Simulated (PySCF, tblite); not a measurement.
# C₆H₁₆AlAsO₂, a complex of two parts: infrared bands, interaction energy, NMR shifts, core binding energies and electronic excitations, part 4 of 4

tblite 0.8.0 and PySCF 2.14.0. Atoms count from 0, parts from 1.

## 8. Counterpoise and decomposition: LC-wPBE-D3(BJ)/3-21G

The job: settings as JSON, then the geometry in Å.

```
{"job": {"kind": "inter", "xc": "LC-wPBE", "basis": "3-21G", "disp": "d3bj", "scf": {"aux": "def2-universal-jkfit", "damp": 0.2}}, "charge": 0, "multiplicity": 1, "parts": [{"atoms": "0-15", "charge": 0, "multiplicity": 1}, {"atoms": "16-25", "charge": 0, "multiplicity": 1}]}
C     -0.326040     0.589632     0.084740
C     -0.060464    -0.392070    -0.754964
C      1.206144    -1.212029    -0.712383
C      2.278914    -0.556215    -1.573204
O      1.712725    -1.354669     0.612123
C      0.964753    -2.261414     1.392998
H     -1.227183     1.172741     0.012857
H      0.357169     0.846733     0.885385
H     -0.733424    -0.640760    -1.563555
H      1.001617    -2.222383    -1.100838
H      2.431245     0.465674    -1.239660
H      1.971747    -0.552984    -2.615576
H      3.212615    -1.103121    -1.469724
H      0.994997    -3.261864     0.951741
H      1.437706    -2.289529     2.374764
H     -0.073698    -1.934792     1.491345
C      4.862241     1.365745     0.134983
O      3.983449     0.569386     0.857328
Al     3.024748    -0.426208     1.781774
As     1.799959     0.584340     3.627833
H      4.831035     1.109496    -0.929982
H      5.884230     1.221952     0.495981
H      4.599608     2.422081     0.248847
H      3.745851    -1.794714     2.071713
H      2.038882    -0.729741     4.341154
H      3.168654     1.036995     4.045426
```

Level: LC-wPBE-D3(BJ)/3-21G interaction energy, counterpoise and uncorrected, gas phase.

Standard output:

```text
part 1, own basis, geometry of the cluster
damping 0.20 in the first 6 cycles
final grid: 120968 points
cycle   1  E = -269.9977887952  dE =  7.934e-01  |g| = 5.695e-01  |ddm| = 3.576e+00
cycle   2  E = -270.0438212832  dE = -4.603e-02  |g| = 3.759e-01  |ddm| = 8.127e-01
cycle   3  E = -270.0585357874  dE = -1.471e-02  |g| = 2.401e-01  |ddm| = 4.740e-01
cycle   4  E = -270.0641572222  dE = -5.621e-03  |g| = 1.545e-01  |ddm| = 2.994e-01
cycle   5  E = -270.0664626710  dE = -2.305e-03  |g| = 9.955e-02  |ddm| = 2.006e-01
cycle   6  E = -270.0662725857  dE =  1.901e-04  |g| = 1.049e-01  |ddm| = 1.570e-01
cycle   7  E = -270.0660787241  dE =  1.939e-04  |g| = 1.109e-01  |ddm| = 1.678e-01
cycle   8  E = -270.0680769607  dE = -1.998e-03  |g| = 5.619e-04  |ddm| = 8.412e-02
cycle   9  E = -270.0680770199  dE = -5.914e-08  |g| = 3.273e-04  |ddm| = 8.378e-04
cycle  10  E = -270.0680770482  dE = -2.832e-08  |g| = 4.508e-05  |ddm| = 3.409e-04
cycle  11  E = -270.0680770492  dE = -9.846e-10  |g| = 1.285e-05  |ddm| = 1.473e-04
converged SCF energy = -270.0680770492

part 2, own basis, geometry of the cluster
damping 0.20 in the first 6 cycles
final grid: 79616 points
cycle   1  E = -2581.9197852050  dE = -2.007e+00  |g| = 7.121e-01  |ddm| = 2.678e+00
cycle   2  E = -2581.9797684398  dE = -5.998e-02  |g| = 5.279e-01  |ddm| = 1.009e+00
cycle   3  E = -2582.0039079890  dE = -2.414e-02  |g| = 3.840e-01  |ddm| = 6.239e-01
cycle   4  E = -2582.0152007838  dE = -1.129e-02  |g| = 2.759e-01  |ddm| = 4.472e-01
cycle   5  E = -2582.0214018112  dE = -6.201e-03  |g| = 2.005e-01  |ddm| = 3.274e-01
cycle   6  E = -2582.0190117678  dE =  2.390e-03  |g| = 2.313e-01  |ddm| = 2.943e-01
cycle   7  E = -2582.0166630971  dE =  2.349e-03  |g| = 2.653e-01  |ddm| = 3.354e-01
cycle   8  E = -2582.0278404936  dE = -1.118e-02  |g| = 3.671e-03  |ddm| = 1.699e-01
cycle   9  E = -2582.0278432597  dE = -2.766e-06  |g| = 5.033e-04  |ddm| = 3.904e-03
cycle  10  E = -2582.0278433722  dE = -1.124e-07  |g| = 1.824e-04  |ddm| = 8.714e-04
cycle  11  E = -2582.0278433968  dE = -2.461e-08  |g| = 4.659e-05  |ddm| = 5.749e-04
cycle  12  E = -2582.0278433984  dE = -1.593e-09  |g| = 6.833e-06  |ddm| = 1.639e-04
cycle  13  E = -2582.0278433984  dE = -6.003e-11  |g| = 1.614e-06  |ddm| = 3.509e-05
converged SCF energy = -2582.0278433984

part 1, own basis, relaxed alone
damping 0.20 in the first 6 cycles
final grid: 120968 points
cycle   1  E = -270.0000638355  dE =  8.057e-01  |g| = 5.623e-01  |ddm| = 3.578e+00
cycle   2  E = -270.0456653661  dE = -4.560e-02  |g| = 3.664e-01  |ddm| = 7.957e-01
cycle   3  E = -270.0598587616  dE = -1.419e-02  |g| = 2.324e-01  |ddm| = 4.628e-01
cycle   4  E = -270.0651821762  dE = -5.323e-03  |g| = 1.486e-01  |ddm| = 2.901e-01
cycle   5  E = -270.0673344022  dE = -2.152e-03  |g| = 9.518e-02  |ddm| = 1.933e-01
cycle   6  E = -270.0671770622  dE =  1.573e-04  |g| = 9.982e-02  |ddm| = 1.505e-01
cycle   7  E = -270.0670156111  dE =  1.615e-04  |g| = 1.051e-01  |ddm| = 1.602e-01
cycle   8  E = -270.0688105457  dE = -1.795e-03  |g| = 5.290e-04  |ddm| = 8.021e-02
cycle   9  E = -270.0688105990  dE = -5.323e-08  |g| = 3.018e-04  |ddm| = 7.932e-04
cycle  10  E = -270.0688106235  dE = -2.452e-08  |g| = 4.381e-05  |ddm| = 3.197e-04
cycle  11  E = -270.0688106243  dE = -8.679e-10  |g| = 1.288e-05  |ddm| = 1.351e-04
converged SCF energy = -270.0688106243

part 2, own basis, relaxed alone
damping 0.20 in the first 6 cycles
final grid: 79616 points
cycle   1  E = -2581.9317923310  dE = -2.007e+00  |g| = 7.112e-01  |ddm| = 2.675e+00
cycle   2  E = -2581.9918361482  dE = -6.004e-02  |g| = 5.245e-01  |ddm| = 1.063e+00
cycle   3  E = -2582.0159039980  dE = -2.407e-02  |g| = 3.804e-01  |ddm| = 6.490e-01
cycle   4  E = -2582.0271355034  dE = -1.123e-02  |g| = 2.712e-01  |ddm| = 4.660e-01
cycle   5  E = -2582.0331944843  dE = -6.059e-03  |g| = 1.959e-01  |ddm| = 3.374e-01
cycle   6  E = -2582.0310367096  dE =  2.158e-03  |g| = 2.245e-01  |ddm| = 3.023e-01
cycle   7  E = -2582.0289073151  dE =  2.129e-03  |g| = 2.564e-01  |ddm| = 3.418e-01
cycle   8  E = -2582.0393333782  dE = -1.043e-02  |g| = 3.332e-03  |ddm| = 1.726e-01
cycle   9  E = -2582.0393357082  dE = -2.330e-06  |g| = 4.612e-04  |ddm| = 3.815e-03
cycle  10  E = -2582.0393358047  dE = -9.650e-08  |g| = 1.745e-04  |ddm| = 8.560e-04
cycle  11  E = -2582.0393358274  dE = -2.265e-08  |g| = 4.130e-05  |ddm| = 5.649e-04
cycle  12  E = -2582.0393358286  dE = -1.264e-09  |g| = 5.345e-06  |ddm| = 1.559e-04
cycle  13  E = -2582.0393358287  dE = -4.502e-11  |g| = 1.102e-06  |ddm| = 2.886e-05
converged SCF energy = -2582.0393358287

cluster
damping 0.20 in the first 6 cycles
final grid: 200584 points
cycle   1  E = -2852.1552968884  dE = -5.660e-02  |g| = 8.168e-02  |ddm| = 9.583e-01
cycle   2  E = -2852.1592841109  dE = -3.987e-03  |g| = 4.225e-02  |ddm| = 1.794e-01
cycle   3  E = -2852.1601729160  dE = -8.888e-04  |g| = 2.234e-02  |ddm| = 9.557e-02
cycle   4  E = -2852.1603884570  dE = -2.155e-04  |g| = 1.357e-02  |ddm| = 3.929e-02
cycle   5  E = -2852.1604444143  dE = -5.596e-05  |g| = 8.171e-03  |ddm| = 2.605e-02
cycle   6  E = -2852.1604557123  dE = -1.130e-05  |g| = 8.243e-03  |ddm| = 1.396e-02
cycle   7  E = -2852.1604553226  dE =  3.897e-07  |g| = 8.817e-03  |ddm| = 1.422e-02
cycle   8  E = -2852.1604678690  dE = -1.255e-05  |g| = 3.771e-04  |ddm| = 6.384e-03
cycle   9  E = -2852.1604680301  dE = -1.611e-07  |g| = 8.841e-05  |ddm| = 1.911e-03
cycle  10  E = -2852.1604680317  dE = -1.549e-09  |g| = 1.783e-05  |ddm| = 8.076e-05
cycle  11  E = -2852.1604680319  dE = -2.392e-10  |g| = 3.904e-06  |ddm| = 7.395e-05
converged SCF energy = -2852.1604680319

part 1 in the basis of the cluster
damping 0.20 in the first 6 cycles
final grid: 200584 points
cycle   1  E = -270.0810147238  dE = -1.295e-02  |g| = 4.441e-02  |ddm| = 5.639e-01
cycle   2  E = -270.0819485378  dE = -9.338e-04  |g| = 1.966e-02  |ddm| = 9.748e-02
cycle   3  E = -270.0821525344  dE = -2.040e-04  |g| = 1.248e-02  |ddm| = 4.306e-02
cycle   4  E = -270.0822010939  dE = -4.856e-05  |g| = 6.787e-03  |ddm| = 2.093e-02
cycle   5  E = -270.0822139382  dE = -1.284e-05  |g| = 4.657e-03  |ddm| = 1.083e-02
cycle   6  E = -270.0822159064  dE = -1.968e-06  |g| = 4.595e-03  |ddm| = 8.224e-03
cycle   7  E = -270.0822155664  dE =  3.400e-07  |g| = 5.054e-03  |ddm| = 7.246e-03
cycle   8  E = -270.0822196613  dE = -4.095e-06  |g| = 1.571e-04  |ddm| = 3.776e-03
cycle   9  E = -270.0822196886  dE = -2.730e-08  |g| = 6.507e-05  |ddm| = 6.596e-04
cycle  10  E = -270.0822196897  dE = -1.076e-09  |g| = 6.725e-06  |ddm| = 6.727e-05
cycle  11  E = -270.0822196897  dE = -4.320e-11  |g| = 1.139e-06  |ddm| = 2.778e-05
converged SCF energy = -270.0822196897

part 2 in the basis of the cluster
damping 0.20 in the first 6 cycles
final grid: 200584 points
cycle   1  E = -2582.0401516196  dE = -1.232e-02  |g| = 2.360e-02  |ddm| = 5.184e-01
cycle   2  E = -2582.0404016298  dE = -2.500e-04  |g| = 8.868e-03  |ddm| = 5.771e-02
cycle   3  E = -2582.0404389991  dE = -3.737e-05  |g| = 4.449e-03  |ddm| = 2.349e-02
cycle   4  E = -2582.0404458213  dE = -6.822e-06  |g| = 2.625e-03  |ddm| = 7.453e-03
cycle   5  E = -2582.0404470938  dE = -1.273e-06  |g| = 1.758e-03  |ddm| = 4.792e-03
cycle   6  E = -2582.0404473395  dE = -2.457e-07  |g| = 1.955e-03  |ddm| = 2.611e-03
cycle   7  E = -2582.0404469934  dE =  3.461e-07  |g| = 2.226e-03  |ddm| = 3.204e-03
cycle   8  E = -2582.0404477540  dE = -7.605e-07  |g| = 3.899e-05  |ddm| = 1.610e-03
cycle   9  E = -2582.0404477559  dE = -1.893e-09  |g| = 5.862e-06  |ddm| = 1.764e-04
cycle  10  E = -2582.0404477559  dE = -4.184e-11  |g| = 1.196e-06  |ddm| = 2.833e-05
converged SCF energy = -2582.0404477559

Interaction energy (kcal/mol)
  counterpoise      -29.963
  uncorrected       -46.759
  dispersion part    -6.242
  deformation         7.604
  binding           -22.359

Decomposition of the uncorrected value (kcal/mol)
  electrostatic     -55.741
  Pauli              53.988
  orbital           -38.763
  dispersion         -6.242

Charge of each part in the cluster: 0.138 -0.138
```

Wall time 54 s (1 thread of Intel Xeon 6975P-C, shared host); peak memory 0.86 GiB.

Counterpoise interaction energy: -29.96 kcal/mol.

## 9. Shielding tensors: BLYP/pcSseg-0

Same as in step 8 but for these lines:

```diff
@@ -1,2 +1,2 @@
-{"job": {"kind": "inter", "xc": "LC-wPBE", "basis": "3-21G", "disp": "d3bj", "scf": {"aux": "def2-universal-jkfit", "damp": 0.2}}, "charge": 0, "multiplicity": 1, "parts": [{"atoms": "0-15", "charge": 0, "multiplicity": 1}, {"atoms": "16-25", "charge": 0, "multiplicity": 1}]}
+{"job": {"kind": "nmr", "xc": "BLYP", "basis": "pcSseg-0", "pop": true, "scf": {"damp": 0.9, "guess": "random", "max_cycle": 87}}, "charge": 0, "multiplicity": 1, "parts": [{"atoms": "0-15", "charge": 0, "multiplicity": 1}, {"atoms": "16-25", "charge": 0, "multiplicity": 1}]}
 C     -0.326040     0.589632     0.084740
```

With the program's defaults for keys left out, this is: GIAO BLYP/pcSseg-0 NMR shielding, non-relativistic, gas phase.

Standard output:

```text
damping 0.90 in the first 6 cycles
start from random orthonormal orbitals
final grid: 200584 points
cycle   1  E = -2585.6968767213  dE = -1.085e+03  |g| = 8.717e+00  |ddm| = 2.641e+02
cycle   2  E = -2624.1589211879  dE = -3.846e+01  |g| = 9.562e+00  |ddm| = 4.758e+01
cycle   3  E = -2698.2416399471  dE = -7.408e+01  |g| = 2.324e+01  |ddm| = 4.403e+01
cycle   4  E = -2775.7663120526  dE = -7.752e+01  |g| = 2.601e+01  |ddm| = 2.648e+01
cycle   5  E = -2816.9025817122  dE = -4.114e+01  |g| = 2.233e+01  |ddm| = 1.992e+01
cycle   6  E = -2541.5229902253  dE =  2.754e+02  |g| = 1.871e+01  |ddm| = 9.431e+01
cycle   7  E = -2587.4767348240  dE = -4.595e+01  |g| = 6.998e+00  |ddm| = 1.547e+02
cycle   8  E = -2200.2530054920  dE =  3.872e+02  |g| = 1.698e+01  |ddm| = 3.593e+02
cycle   9  E = -2303.5457666924  dE = -1.033e+02  |g| = 1.735e+01  |ddm| = 2.744e+02
cycle  10  E = -2376.5072815017  dE = -7.296e+01  |g| = 1.831e+01  |ddm| = 1.228e+01
[... 67 cycles left out ...]
cycle  78  E = -2135.5338759207  dE = -3.825e-01  |g| = 1.526e+01  |ddm| = 3.232e+00
cycle  79  E = -2295.4069674712  dE = -1.599e+02  |g| = 6.762e+00  |ddm| = 3.504e+02
cycle  80  E = -2135.5106685757  dE =  1.599e+02  |g| = 1.526e+01  |ddm| = 3.506e+02
cycle  81  E = -2135.5676905080  dE = -5.702e-02  |g| = 1.526e+01  |ddm| = 7.841e-01
cycle  82  E = -2135.4717150090  dE =  9.598e-02  |g| = 1.524e+01  |ddm| = 7.082e+00
cycle  83  E = -2135.3453107986  dE =  1.264e-01  |g| = 1.524e+01  |ddm| = 5.833e+00
cycle  84  E = -2135.6151411069  dE = -2.698e-01  |g| = 1.526e+01  |ddm| = 1.730e+00
cycle  85  E = -2135.6184412862  dE = -3.300e-03  |g| = 1.526e+01  |ddm| = 6.999e-01
cycle  86  E = -2135.5867975569  dE =  3.164e-02  |g| = 1.526e+01  |ddm| = 2.344e+00
cycle  87  E = -2136.0103316944  dE = -4.235e-01  |g| = 1.527e+01  |ddm| = 5.469e+00
SCF not converged, last energy = -2136.0103316944
```

Wall time 2.5 min (1 thread of Intel Xeon 6975P-C, shared host); peak memory 0.66 GiB.

Diagnosis: After 87 cycles the gradient is still 1.5e+01, from the random guess. Cure: go back to the standard guess, DIIS and geometry, then add damping if needed. Numbers printed on the way are no properties of the molecule.

## 10. Comparing the runs

Energies in kcal/mol, with wall time:

```csv
run,counterpoise,BSSE,electrostatic,Pauli,orbital,dispersion,time
PBE0-D3(BJ)/def2-SVP,-24.58,4.83,-53.45,61.59,-32.12,-5.43,99 s
LC-wPBE-D3(BJ)/3-21G,-29.96,16.80,-55.74,53.99,-38.76,-6.24,54 s
```

## 11. Summary of results

This closing draws on all 4 parts.

```
                                                    quantity                                                                                            value
                                   binding energy (GFN2-xTB)                                                                                  -25.06 kcal/mol
                   strongest single infrared mode (GFN2-xTB)                                                                                        1797 cm⁻¹
     interaction energy, counterpoise (PBE0-D3(BJ)/def2-SVP)                                                                                  -24.58 kcal/mol
                                         superposition error                                                                                    4.83 kcal/mol
                           binding energy (with deformation)                                                                                  -16.78 kcal/mol
             ΔG of binding, 298 K, 1 atm (xTB thermal terms)                                                                                    -2.4 kcal/mol
                 $^{13}$C shifts against TMS (PBE0/pcSseg-1)                                                         145.4, 126.8, 85.0, 56.0, 54.0, 27.4 ppm
                  $^{1}$H shifts against TMS (PBE0/pcSseg-1)  6.59, 6.24, 5.92, 4.57, 4.39, 4.29, 4.25, 4.13, 3.93, 3.54, 3.00, 1.94, 1.83, 1.53 ppm and more
                 $^{17}$O shifts against H2O (PBE0/pcSseg-1)                                                                                   41.7, 29.0 ppm
              $^{27}$Al shifts against AlH4- (PBE0/pcSseg-1)                                                                                         40.0 ppm
               $^{75}$As shifts against AsH3 (PBE0/pcSseg-1)                                                                                          -37 ppm
                             largest proton shift on binding                                                                                    H7, +0.86 ppm
C1s binding energies, SCAN/pcX-2 (standing for 1 of 6 atoms)                                                                                     C2 292.99 eV
O1s binding energies, SCAN/pcX-2 (standing for 1 of 2 atoms)                                                                                     O4 539.96 eV
                           Al2p binding energies, SCAN/pcX-2                                                                                    Al18 79.24 eV
                           lowest singlet (wB97X-D/def2-SVP)                                                                      5.82 eV (213 nm), f = 0.001
                    brightest single state of those computed                                                                      state 6, 7.52 eV, f = 0.082
                                              lowest triplet                                                                                          4.56 eV
 range of the interaction energy over the runs of this table                                                                        -29.96 to -24.58 kcal/mol
                                                        runs                                                8, of which 1 failed and 0 ended on unsound input
```

On relaxing, metal atoms bound new neighbours (O4–Al18). At its xTB geometry the search ends with the contact O4···Al18 (bond, 1.99 Å); 4 starts can't prove it the lowest minimum. No mode is imaginary at GFN2-xTB; the softest lies at 17 cm⁻¹. Of the attraction, electrostatic 59 %, orbital 35 %, dispersion 6 %; Pauli repulsion takes back 61.59 kcal/mol. The terms sum to the uncorrected energy, so the orbital term holds the superposition error. The superposition error is 20 % of the corrected value, so this basis is small for the task. With harmonic xTB thermal terms the free energy of binding in the gas phase is about -2.4 kcal/mol; soft modes make that rough. The geometry is that of tight binding, not a minimum at this level, so the binding values are rough. On binding (GIAO PBE0/pcSseg-1 NMR shielding, non-relativistic, gas phase), H7 moves most among the protons, 0.86 ppm downfield. The first singlet state (HOMO→LUMO+1 0.56, HOMO→LUMO 0.21) lies at 5.82 eV and is weak; of the 6 states computed, the strongest absorption comes from state 6 at 7.52 eV (the last computed, so partners may be missing). The lowest triplet lies 1.26 eV below the lowest singlet (triplets in Tamm-Dancoff, singlets in full TDDFT). The basis of wB97X-D/def2-SVP has no diffuse functions, so Rydberg states are missing and the high states are unreliable. The interaction energy runs from -29.96 (LC-wPBE-D3(BJ)/3-21G) to -24.58 kcal/mol (PBE0-D3(BJ)/def2-SVP). A small split-valence basis is among them. Spin-orbit coupling is left out, which matters for shieldings and couplings at and beside the heavy atoms.
